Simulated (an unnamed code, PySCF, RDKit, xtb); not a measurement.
# C5H7NO2Si: which of the isomers drawn lies lowest?, part 2 of 3

Which of a sample of isomers of C5H7NO2Si is the most stable in the gas at 298.15 K, and what are its properties? The sample is small against all isomers, and the most stable one of this formula need not be in it.

xtb, the unnamed code and PySCF; isolated molecules. The steps go on from the part before.

## Step 6: The relaxed candidates

```tsv
label	spin	r2SCAN-D4/def2-SVP (kcal/mol)	B3LYP/def2-SVP, relaxed (kcal/mol)	time
c892a	singlet	0.0	0.0	89 s
c844b	singlet	25.5	26.8	29 s
c892at	triplet	90.8	81.2	4.2 min
```

c892a: Bond lengths: C1–C2 1.408 Å, C2–C3 1.389 Å, C3–C4 1.403 Å, C4–C5 1.392 Å, C1–N6 1.335 Å, C5–N6 1.340 Å, C1–O8 1.341 Å, O7–Si9 1.653 Å, O8–Si9 1.710 Å, O7–H10 0.972 Å, Si9–H11 1.487 Å, Si9–H12 1.478 Å, C2–H13 1.091 Å, C3–H14 1.093 Å, C4–H15 1.091 Å, C5–H16 1.096 Å. Some angles: C1–C2–C3 118.0°, C2–C1–N6 122.8°, C2–C1–O8 119.2°, N6–C1–O8 118.0°, C2–C3–C4 119.5°, C3–C4–C5 117.9°, C4–C5–N6 123.2°, C1–N6–C5 118.6°, C1–O8–Si9 122.5°, O7–Si9–O8 111.5°.

c844b: Bond lengths: C1–C2 1.464 Å, C2–C3 1.432 Å, C3–C4 1.376 Å, C2–C5 1.391 Å, C4–N6 1.381 Å, C5–N6 1.361 Å, C1–O7 1.214 Å, C1–O8 1.357 Å, O8–Si9 1.715 Å, Si9–H10 1.486 Å, Si9–H11 1.485 Å, Si9–H12 1.485 Å, C3–H13 1.087 Å, C4–H14 1.088 Å, N6–H15 1.012 Å, C5–H16 1.087 Å. Some angles: C1–C2–C3 125.7°, C1–C2–C5 126.9°, C3–C2–C5 107.4°, C2–C1–O7 125.2°, C2–C1–O8 113.7°, O7–C1–O8 121.1°, C2–C3–C4 107.0°, C3–C4–N6 107.9°, C2–C5–N6 107.5°, C4–N6–C5 110.3°.

c892at: Bond lengths: C1–C2 1.487 Å, C2–C3 1.451 Å, C3–C4 1.357 Å, C4–C5 1.483 Å, C1–N6 1.298 Å, C5–N6 1.388 Å, C1–O8 1.328 Å, O7–Si9 1.647 Å, O8–Si9 1.733 Å, O7–H10 0.978 Å, Si9–H11 1.486 Å, Si9–H12 1.478 Å, C2–H13 1.089 Å, C3–H14 1.092 Å, C4–H15 1.093 Å, C5–H16 1.090 Å. Some angles: C1–C2–C3 116.9°, C2–C1–N6 124.9°, C2–C1–O8 114.6°, N6–C1–O8 120.4°, C2–C3–C4 118.2°, C3–C4–C5 120.5°, C4–C5–N6 121.4°, C1–N6–C5 117.7°, C1–O8–Si9 121.5°, O7–Si9–O8 110.2°.

## Step 7: Harmonic analysis of the finalists

The lowest few in one piece go on as finalists. In this search the thermal terms come from GFN2-xTB at its own nearest minimum. The first, c892a:

The input, start.xyz:

```xyz
16
c892a
C      0.297965     0.690832     1.973617
C      0.393220     2.093071     1.883562
C      0.714795     2.647228     0.650880
C      0.933205     1.805356    -0.449834
C      0.811775     0.432474    -0.254018
N      0.497747    -0.115425     0.928314
O     -0.823034    -2.384393     2.291317
O     -0.009462     0.130088     3.152813
Si     0.065700    -1.558102     3.413628
H     -0.564796    -2.103654     1.397812
H      1.506179    -1.928350     3.416783
H     -0.557120    -1.755574     4.739597
H      0.217373     2.699792     2.772772
H      0.798444     3.731990     0.544124
H      1.188961     2.205427    -1.432519
H      0.970647    -0.265347    -1.083581
```

Launch:

```sh
$ xtb start.xyz --gfn 2 --ohess tight
```

Standard output (excerpt; [...] marks lines left out):

```text
[...]
         ::                     SUMMARY                     ::
         :::::::::::::::::::::::::::::::::::::::::::::::::::::
         :: total energy             -27.164818161351 Eh    ::
         :: gradient norm              0.000218880676 Eh/a0 ::
         :: HOMO-LUMO gap              3.553275021971 eV    ::
         ::.................................................::
         :: SCC energy               -27.504236561049 Eh    ::
         :: -> isotropic ES            0.065707980691 Eh    ::
         :: -> anisotropic ES         -0.001957553207 Eh    ::
         :: -> anisotropic XC          0.009247429620 Eh    ::
         :: -> dispersion             -0.013262535719 Eh    ::
         :: repulsion energy           0.339418399698 Eh    ::
         :: add. restraining           0.000000000000 Eh    ::
         :: total charge              -0.000000000000 e     ::
         :::::::::::::::::::::::::::::::::::::::::::::::::::::
[...]
          | TOTAL ENERGY              -27.164818161364 Eh   |
          | TOTAL ENTHALPY            -27.044528866868 Eh   |
          | TOTAL FREE ENERGY         -27.088794494616 Eh   |
          | GRADIENT NORM               0.000218886382 Eh/α |
[...]
```

## Step 8: Zero-point energy and free-energy terms

As xtb prints them, at 298.15 K, with its own treatment of low modes:

```tsv
label	SMILES	spin	lowest mode (cm⁻¹)	zero-point (kcal/mol)	G − E (kcal/mol)
c892a	O[SiH2]Oc1ccccn1	singlet	35	69.2	47.7
c844b	O=C(O[SiH3])c1cc[nH]c1	singlet	56	68.4	46.2
c892at	O[SiH2]Oc1ccccn1	triplet	37	65.3	43.3
```

## Step 9: Energies at the top level

Each finalist gets a single point at CCSD(T)/def2-SVP + MP2/def2-TZVPP - MP2/def2-SVP.

c892a, CCSD(T)/def2-SVP:

The input, input.yaml:

```yaml
basis:
  gaussian:
    orbitals: def2-SVP
crystal:
  periodic: [false, false, false]
  atoms:
    - {symbol: C, position_ang: [0.297965, 0.690832, 1.973617]}
    - {symbol: C, position_ang: [0.393220, 2.093071, 1.883562]}
    - {symbol: C, position_ang: [0.714795, 2.647228, 0.650880]}
    - {symbol: C, position_ang: [0.933205, 1.805356, -0.449834]}
    - {symbol: C, position_ang: [0.811775, 0.432474, -0.254018]}
    - {symbol: "N", position_ang: [0.497747, -0.115425, 0.928314]}
    - {symbol: O, position_ang: [-0.823034, -2.384393, 2.291317]}
    - {symbol: O, position_ang: [-0.009462, 0.130088, 3.152813]}
    - {symbol: Si, position_ang: [0.065700, -1.558102, 3.413628]}
    - {symbol: H, position_ang: [-0.564796, -2.103654, 1.397812]}
    - {symbol: H, position_ang: [1.506179, -1.928350, 3.416783]}
    - {symbol: H, position_ang: [-0.557120, -1.755574, 4.739597]}
    - {symbol: H, position_ang: [0.217373, 2.699792, 2.772772]}
    - {symbol: H, position_ang: [0.798444, 3.731990, 0.544124]}
    - {symbol: H, position_ang: [1.188961, 2.205427, -1.432519]}
    - {symbol: H, position_ang: [0.970647, -0.265347, -1.083581]}
correlation:
  method: ccsd_t
  frozen_orbitals: {O: 1, H: 0, "N": 1, C: 1, Si: 5}
```

Launch:

```sh
$ dft run input.yaml --threads 4 --pin off --max-ram 7830MiB --events-out events.jsonl --progress --plain --runs-dir runs
```

Standard output (excerpt; [...] marks lines left out):

```text
Warning: RAYON_NUM_THREADS=4 ignored (pool sized by the plan → 4); use --threads N
Functional definition: HF
  name "HF"
[...]
1656 factors; integrals over basis functions are off by at most 1.5e-3 eV
[...]
mean field -18673.15770279 eV, -686.2258884567 hartree, gradient 2.5e-6 eV, S^2 0.000000; 0 other end points of the search recorded, 0 dependent functions left out; unrestricted orbitals would lower it
13 core orbitals not correlated: weight in the atoms' cores, before any rotation towards them, 1.000 or more for the frozen orbitals, at most 0.000 for the correlated occupied ones
reference -18673.15770279 eV, -686.2258884567 hartree; 24, 24 occupied and 128, 128 virtual orbitals, 1656 factors
second order -34.44916504 eV of doubles, -0.00000000 eV of singles
cycle   1  -34.55523386 eV  change   -1.1e-1 eV  update   1.5e-1
[...]
cycle   9  -35.76957144 eV  change   -3.0e-5 eV  update   5.3e-5
perturbative correction -1.35498206 eV, -0.0497946721 hartree
Total energy: -18710.28225629 eV, -687.5901906337 hartree
```

It took 69 s on 4 threads of Arm Neoverse V1, shared host; peak memory 1.9 GiB.

## Step 10: c892a at MP2/def2-TZVPP

Changes to input.yaml since step 9:

```diff
@@ -1,4 +1 @@
-basis:
-  gaussian:
-    orbitals: def2-SVP
 crystal:
@@ -11,3 +8,3 @@
     - {symbol: C, position_ang: [0.811775, 0.432474, -0.254018]}
-    - {symbol: "N", position_ang: [0.497747, -0.115425, 0.928314]}
+    - {symbol: N, position_ang: [0.497747, -0.115425, 0.928314]}
     - {symbol: O, position_ang: [-0.823034, -2.384393, 2.291317]}
@@ -22,4 +19,4 @@
     - {symbol: H, position_ang: [0.970647, -0.265347, -1.083581]}
-correlation:
-  method: ccsd_t
-  frozen_orbitals: {O: 1, H: 0, "N": 1, C: 1, Si: 5}
+basis:
+  gaussian: {orbitals: def2-TZVPP}
+correlation: {method: mp2, frozen_orbitals: {O: 1, H: 0, "N": 1, C: 1, Si: 5}}
```

Launch:

```sh
$ dft run input.yaml --threads 4 --pin off --max-ram 7830MiB --events-out events.jsonl --progress --plain --runs-dir runs
```

Standard output (excerpt; [...] marks lines left out):

```text
Warning: RAYON_NUM_THREADS=4 ignored (pool sized by the plan → 4); use --threads N
Functional definition: HF
  name "HF"
[...]
2367 factors; integrals over basis functions are off by at most 1.1e-3 eV
[...]
mean field -18688.70171574 eV, -686.7971203966 hartree, gradient 6.3e-6 eV, S^2 0.000000; 0 other end points of the search recorded, 0 dependent functions left out; unrestricted orbitals would lower it
[...]
13 core orbitals not correlated: weight in the atoms' cores, before any rotation towards them, 1.000 or more for the frozen orbitals, at most 0.000 for the correlated occupied ones
reference -18688.70171574 eV, -686.7971203966 hartree; 24, 24 occupied and 351, 351 virtual orbitals, 2367 factors
second order -42.72455114 eV of doubles, -0.00000000 eV of singles
Total energy: -18731.42626689 eV, -688.3672186914 hartree
```

It took 17 s on 4 threads of Arm Neoverse V1, shared host; peak memory 1.6 GiB.

## Step 11: c844b at CCSD(T)/def2-SVP

The input, input.yaml:

```yaml
crystal:
  periodic: [false, false, false]
  atoms:
    - {symbol: C, position_ang: [0.080915, -0.497506, 1.288248]}
    - {symbol: C, position_ang: [0.326098, 0.936795, 1.125731]}
    - {symbol: C, position_ang: [-0.070581, 1.730846, 0.002127]}
    - {symbol: C, position_ang: [0.351333, 3.016972, 0.248452]}
    - {symbol: C, position_ang: [0.979540, 1.778912, 2.019119]}
    - {symbol: N, position_ang: [0.985664, 3.026925, 1.475333]}
    - {symbol: O, position_ang: [-0.494427, -1.204569, 0.486487]}
    - {symbol: O, position_ang: [0.563741, -1.004931, 2.450635]}
    - {symbol: Si, position_ang: [0.335703, -2.677955, 2.751473]}
    - {symbol: H, position_ang: [0.977566, -2.863473, 4.079301]}
    - {symbol: H, position_ang: [1.030756, -3.504923, 1.732323]}
    - {symbol: H, position_ang: [-1.108254, -3.015104, 2.834897]}
    - {symbol: H, position_ang: [-0.604478, 1.370652, -0.873850]}
    - {symbol: H, position_ang: [0.255474, 3.925299, -0.342034]}
    - {symbol: H, position_ang: [1.396398, 3.844218, 1.908783]}
    - {symbol: H, position_ang: [1.427298, 1.561134, 2.985200]}
basis:
  gaussian:
    orbitals: def2-SVP
correlation:
  method: ccsd_t
  frozen_orbitals: {O: 1, H: 0, "N": 1, C: 1, Si: 5}
```

Launch:

```sh
$ dft run input.yaml --threads 4 --pin off --max-ram 7830MiB --events-out events.jsonl --progress --plain --runs-dir runs
```

Standard output (excerpt; [...] marks lines left out):

```text
Warning: RAYON_NUM_THREADS=4 ignored (pool sized by the plan → 4); use --threads N
Functional definition: HF
  name "HF"
[...]
1657 factors; integrals over basis functions are off by at most 1.3e-3 eV
[...]
mean field -18671.86695780 eV, -686.1784544532 hartree, gradient 2.6e-6 eV, S^2 0.000000; 0 other end points of the search recorded, 0 dependent functions left out
13 core orbitals not correlated: weight in the atoms' cores, before any rotation towards them, 1.000 or more for the frozen orbitals, at most 0.000 for the correlated occupied ones
reference -18671.86695780 eV, -686.1784544532 hartree; 24, 24 occupied and 128, 128 virtual orbitals, 1657 factors
second order -34.57229745 eV of doubles, -0.00000000 eV of singles
cycle   1  -34.65694997 eV  change   -8.5e-2 eV  update   1.6e-1
[...]
cycle  10  -35.91578048 eV  change   -4.3e-5 eV  update   2.7e-5
perturbative correction -1.36031806 eV, -0.0499907666 hartree
Total energy: -18709.14305634 eV, -687.5483258077 hartree
```

Wall time 75 s (4 threads of Arm Neoverse V1, shared host); peak memory 1.9 GiB.

For c892a the log finds that unrestricted Hartree-Fock orbitals lie lower, a sign to watch the closed-shell reference there.

## Step 12: Putting it together

Energies in kcal/mol from c892a; G adds the thermal terms to the CCSD(T)/def2-SVP + MP2/def2-TZVPP - MP2/def2-SVP energy. The columns left of the relaxed level are at the tight-binding geometries.

```tsv
label	SMILES	spin	r2SCAN-D4/def2-SVP	B3LYP/def2-SVP	HF/def2-SVP	MP2/def2-SVP	CCSD(T)/def2-SVP + MP2/def2-TZVPP - MP2/def2-SVP	G	share at equilibrium	T1
c892a	O[SiH2]Oc1ccccn1	singlet	0.0	0.0	0.0	0.0	0.0	0.0	100.0 %	0.014
c844b	O=C(O[SiH3])c1cc[nH]c1	singlet	25.5	26.8	29.8	26.9	35.0	33.5	< 0.1 %	0.015
c892at	O[SiH2]Oc1ccccn1	triplet	90.8	81.2	63.4	101.2	85.6	81.1	< 0.1 %	0.028
```

Lowest found: c892a, `O[SiH2]Oc1ccccn1`, a singlet. Bond lengths: C1–C2 1.408 Å, C2–C3 1.389 Å, C3–C4 1.403 Å, C4–C5 1.392 Å, C1–N6 1.335 Å, C5–N6 1.340 Å, C1–O8 1.341 Å, O7–Si9 1.653 Å, O8–Si9 1.710 Å, O7–H10 0.972 Å, Si9–H11 1.487 Å, Si9–H12 1.478 Å, C2–H13 1.091 Å, C3–H14 1.093 Å, C4–H15 1.091 Å, C5–H16 1.096 Å. Some angles: C1–C2–C3 118.0°, C2–C1–N6 122.8°, C2–C1–O8 119.2°, N6–C1–O8 118.0°, C2–C3–C4 119.5°, C3–C4–C5 117.9°, C4–C5–N6 123.2°, C1–N6–C5 118.6°, C1–O8–Si9 122.5°, O7–Si9–O8 111.5°.

```xyz
16

C     0.2980    0.6908    1.9736
C     0.3932    2.0931    1.8836
C     0.7148    2.6472    0.6509
C     0.9332    1.8054   -0.4498
C     0.8118    0.4325   -0.2540
N     0.4977   -0.1154    0.9283
O    -0.8230   -2.3844    2.2913
O    -0.0095    0.1301    3.1528
Si    0.0657   -1.5581    3.4136
H    -0.5648   -2.1037    1.3978
H     1.5062   -1.9284    3.4168
H    -0.5571   -1.7556    4.7396
H     0.2174    2.6998    2.7728
H     0.7984    3.7320    0.5441
H     1.1890    2.2054   -1.4325
H     0.9706   -0.2653   -1.0836
```

## Step 13: Density, orbitals and dipole (PBE0/def2-SVPD)

The input, input.yaml:

```yaml
crystal:
  periodic: [false, false, false]
  atoms:
    - symbol: C
      position_ang: [0.297965, 0.690832, 1.973617]
    - symbol: C
      position_ang: [0.393220, 2.093071, 1.883562]
    - symbol: C
      position_ang: [0.714795, 2.647228, 0.650880]
    - symbol: C
      position_ang: [0.933205, 1.805356, -0.449834]
    - symbol: C
      position_ang: [0.811775, 0.432474, -0.254018]
    - symbol: N
      position_ang: [0.497747, -0.115425, 0.928314]
    - symbol: O
      position_ang: [-0.823034, -2.384393, 2.291317]
    - symbol: O
      position_ang: [-0.009462, 0.130088, 3.152813]
    - symbol: Si
      position_ang: [0.065700, -1.558102, 3.413628]
    - symbol: H
      position_ang: [-0.564796, -2.103654, 1.397812]
    - symbol: H
      position_ang: [1.506179, -1.928350, 3.416783]
    - symbol: H
      position_ang: [-0.557120, -1.755574, 4.739597]
    - symbol: H
      position_ang: [0.217373, 2.699792, 2.772772]
    - symbol: H
      position_ang: [0.798444, 3.731990, 0.544124]
    - symbol: H
      position_ang: [1.188961, 2.205427, -1.432519]
    - symbol: H
      position_ang: [0.970647, -0.265347, -1.083581]
basis:
  gaussian:
    orbitals: def2-SVPD
magnetization:
  spin_polarized: false
  initial_magnetization: 0
hamiltonian:
  xc: pbe0
output:
  forces: true
  orbitals: {seedname: orbitals}
```

Launch:

```sh
$ dft run input.yaml --threads 4 --pin off --max-ram 7830MiB --events-out events.jsonl --progress --plain --runs-dir runs
```

Standard output (excerpt; [...] marks lines left out):

```text
Warning: RAYON_NUM_THREADS=4 ignored (pool sized by the plan → 4); use --threads N
Functional definition: PBE0
  name "PBE0"
[...]
2083 factors; their error is unknown
[...]
mean field -18737.62044113 eV, -688.5948503962 hartree, gradient 2.6e-5 eV, S^2 0.000000; 0 other end points of the search recorded, 0 dependent functions left out
[...]
reference -18737.62048403 eV, -688.5948519727 hartree; 37, 37 occupied and 209, 209 virtual orbitals, 2083 factors
[...]
Atom 11 at    -0.557120    -1.755574     4.739597 Å, force    -0.043312    -0.003635     0.024593 eV/Å
Atom 12 at     0.217373     2.699792     2.772772 Å, force     0.008561    -0.010759    -0.041431 eV/Å
Atom 13 at     0.798444     3.731990     0.544124 Å, force    -0.005614    -0.055335     0.010361 eV/Å
Atom 14 at     1.188961     2.205427    -1.432519 Å, force    -0.013553    -0.023528     0.050014 eV/Å
Atom 15 at     0.970647    -0.265347    -1.083581 Å, force    -0.010662     0.044474     0.066052 eV/Å
Dipole moment:     0.260306     0.487943    -0.318452 e Å
```

It took 10 s on 4 threads of Arm Neoverse V1, shared host; peak memory 0.98 GiB.

## Step 14: Electronic excitations (TD-PBE0/def2-SVPD)

An in-house driver calls PySCF's response routines at TD-PBE0/def2-SVPD; it has no typed input.

Standard output:

```text
coarse grid: 14632 points
cycle   1  E = -688.3500893079  dE =  1.417e+00  |g| = 8.674e-01  |ddm| = 9.245e+00
cycle   2  E = -688.1508868748  dE =  1.992e-01  |g| = 1.340e+00  |ddm| = 2.713e+00
cycle   3  E = -688.4925123066  dE = -3.416e-01  |g| = 1.184e-01  |ddm| = 1.545e+00
cycle   4  E = -688.4948943258  dE = -2.382e-03  |g| = 6.216e-02  |ddm| = 3.068e-01
cycle   5  E = -688.4956585821  dE = -7.643e-04  |g| = 1.927e-02  |ddm| = 1.209e-01
cycle   6  E = -688.4957414586  dE = -8.288e-05  |g| = 5.336e-03  |ddm| = 5.032e-02
cycle   7  E = -688.4957482431  dE = -6.785e-06  |g| = 1.526e-03  |ddm| = 1.301e-02
final grid: 138984 points
cycle   8  E = -688.5948811230  dE = -2.997e-05  |g| = 9.462e-03  |ddm| = 2.011e-01
cycle   9  E = -688.5948539161  dE =  2.721e-05  |g| = 1.504e-02  |ddm| = 3.880e-02
cycle  10  E = -688.5948998821  dE = -4.597e-05  |g| = 1.115e-03  |ddm| = 2.135e-02
cycle  11  E = -688.5949001616  dE = -2.795e-07  |g| = 3.648e-04  |ddm| = 3.000e-03
cycle  12  E = -688.5949001874  dE = -2.584e-08  |g| = 1.368e-04  |ddm| = 8.492e-04
cycle  13  E = -688.5949001920  dE = -4.568e-09  |g| = 3.344e-05  |ddm| = 3.838e-04
cycle  14  E = -688.5949001923  dE = -2.701e-10  |g| = 1.251e-05  |ddm| = 1.136e-04
converged SCF energy = -688.5949001923

Static polarisability (au): isotropic 96.491, principal 64.699 97.814 126.961

Singlet excitations
state   eV       nm        f      main configurations
  1   5.0960    243.3   0.06834   H->L 0.89, H-2->L+1 0.09
  2   5.3916    230.0   0.00303   H-1->L 0.98
  3   5.9936    206.9   0.00902   H-1->L+1 0.89
  4   5.9998    206.6   0.14525   H->L+1 0.77, H-2->L 0.11, H-1->L+1 0.09
  5   6.6973    185.1   0.00466   H->L+2 0.88
  6   6.7484    183.7   0.00292   H-3->L 0.94
  7   6.9729    177.8   0.07762   H->L+3 0.77, H-2->L 0.12
  8   7.1592    173.2   0.40065   H-2->L 0.51, H->L+4 0.11, H-3->L+1 0.10

Triplet excitations (Tamm-Dancoff, eV): 3.9219 4.1959 4.8310
```

The roots found:

```tsv
excited state	energy (eV)	strength
1	5.096	0.0683
2	5.392	0.0030
3	5.994	0.0090
4	6.000	0.1452
5	6.697	0.0047
6	6.748	0.0029
7	6.973	0.0776
8	7.159	0.4007
```

## Step 15: NMR shieldings (GIAO PBE0/pcSseg-1)

An in-house driver calls PySCF's response routines at GIAO PBE0/pcSseg-1; it has no typed input.

Standard output:

```text
coarse grid: 14632 points
cycle   1  E = -688.6756577092  dE =  1.494e+00  |g| = 9.172e-01  |ddm| = 3.858e+00
cycle   2  E = -688.4876536841  dE =  1.880e-01  |g| = 1.371e+00  |ddm| = 1.782e+00
cycle   3  E = -688.8252378686  dE = -3.376e-01  |g| = 1.166e-01  |ddm| = 1.233e+00
cycle   4  E = -688.8273993527  dE = -2.161e-03  |g| = 6.277e-02  |ddm| = 1.388e-01
cycle   5  E = -688.8281477500  dE = -7.484e-04  |g| = 1.987e-02  |ddm| = 5.358e-02
cycle   6  E = -688.8282316265  dE = -8.388e-05  |g| = 5.538e-03  |ddm| = 2.043e-02
cycle   7  E = -688.8282386440  dE = -7.018e-06  |g| = 1.553e-03  |ddm| = 5.633e-03
final grid: 138984 points
cycle   8  E = -688.8984146894  dE = -2.603e-05  |g| = 1.076e-02  |ddm| = 3.731e-02
cycle   9  E = -688.8983835613  dE =  3.113e-05  |g| = 1.679e-02  |ddm| = 2.024e-02
cycle  10  E = -688.8984366919  dE = -5.313e-05  |g| = 1.307e-03  |ddm| = 1.269e-02
cycle  11  E = -688.8984370451  dE = -3.532e-07  |g| = 3.915e-04  |ddm| = 1.358e-03
cycle  12  E = -688.8984370723  dE = -2.718e-08  |g| = 1.468e-04  |ddm| = 3.955e-04
cycle  13  E = -688.8984370774  dE = -5.082e-09  |g| = 3.458e-05  |ddm| = 1.533e-04
cycle  14  E = -688.8984370777  dE = -2.565e-10  |g| = 1.608e-05  |ddm| = 4.181e-05
converged SCF energy = -688.8984370777

GIAO shielding tensors (ppm)
atom      isotropic    diamagn.    paramagn.     s11        s22        s33       span
  0 C       13.043     254.671    -241.628    -76.675     16.811     98.995    175.670
  1 C       66.048     254.376    -188.328    -23.503     57.720    163.926    187.429
  2 C       37.688     253.081    -215.393    -77.707     16.002    174.770    252.477
  3 C       61.852     258.025    -196.172    -49.389     58.426    176.520    225.909
  4 C       30.381     251.877    -221.496    -75.934     25.775    141.301    217.234
  5 N      -39.035     337.849    -376.884   -243.912   -110.485    237.292    481.204
  6 O      268.904     393.790    -124.886    224.658    265.508    316.545     91.887
  7 O      157.522     396.285    -238.763    106.410    150.115    216.039    109.629
  8 Si     372.877     878.489    -505.612    348.167    368.935    401.530     53.363
  9 H       27.437      35.662      -8.224     16.856     25.528     39.928     23.072
 10 H       25.919      28.152      -2.233     23.177     23.989     30.590      7.413
 11 H       26.416      26.199       0.217     22.747     24.431     32.072      9.325
 12 H       24.330      29.079      -4.748     20.494     24.561     27.937      7.443
 13 H       23.473      28.720      -5.247     20.584     23.487     26.346      5.762
 14 H       24.318      31.574      -7.256     21.926     24.398     26.630      4.704
 15 H       23.096      32.764      -9.668     18.831     23.878     26.578      7.748
```

Isotropic shieldings, averaged over atoms that the bond graph makes equivalent (absolute, not shifts):

```tsv
atoms	shielding (ppm)
C1	13.0
C2	66.0
C3	37.7
C4	61.9
C5	30.4
N6	-39.0
O7	268.9
O8	157.5
Si9	372.9
H10	27.44
H11, H12	26.17
H13	24.33
H14	23.47
H15	24.32
H16	23.10
```

(Part 2 of 3 ends here.)
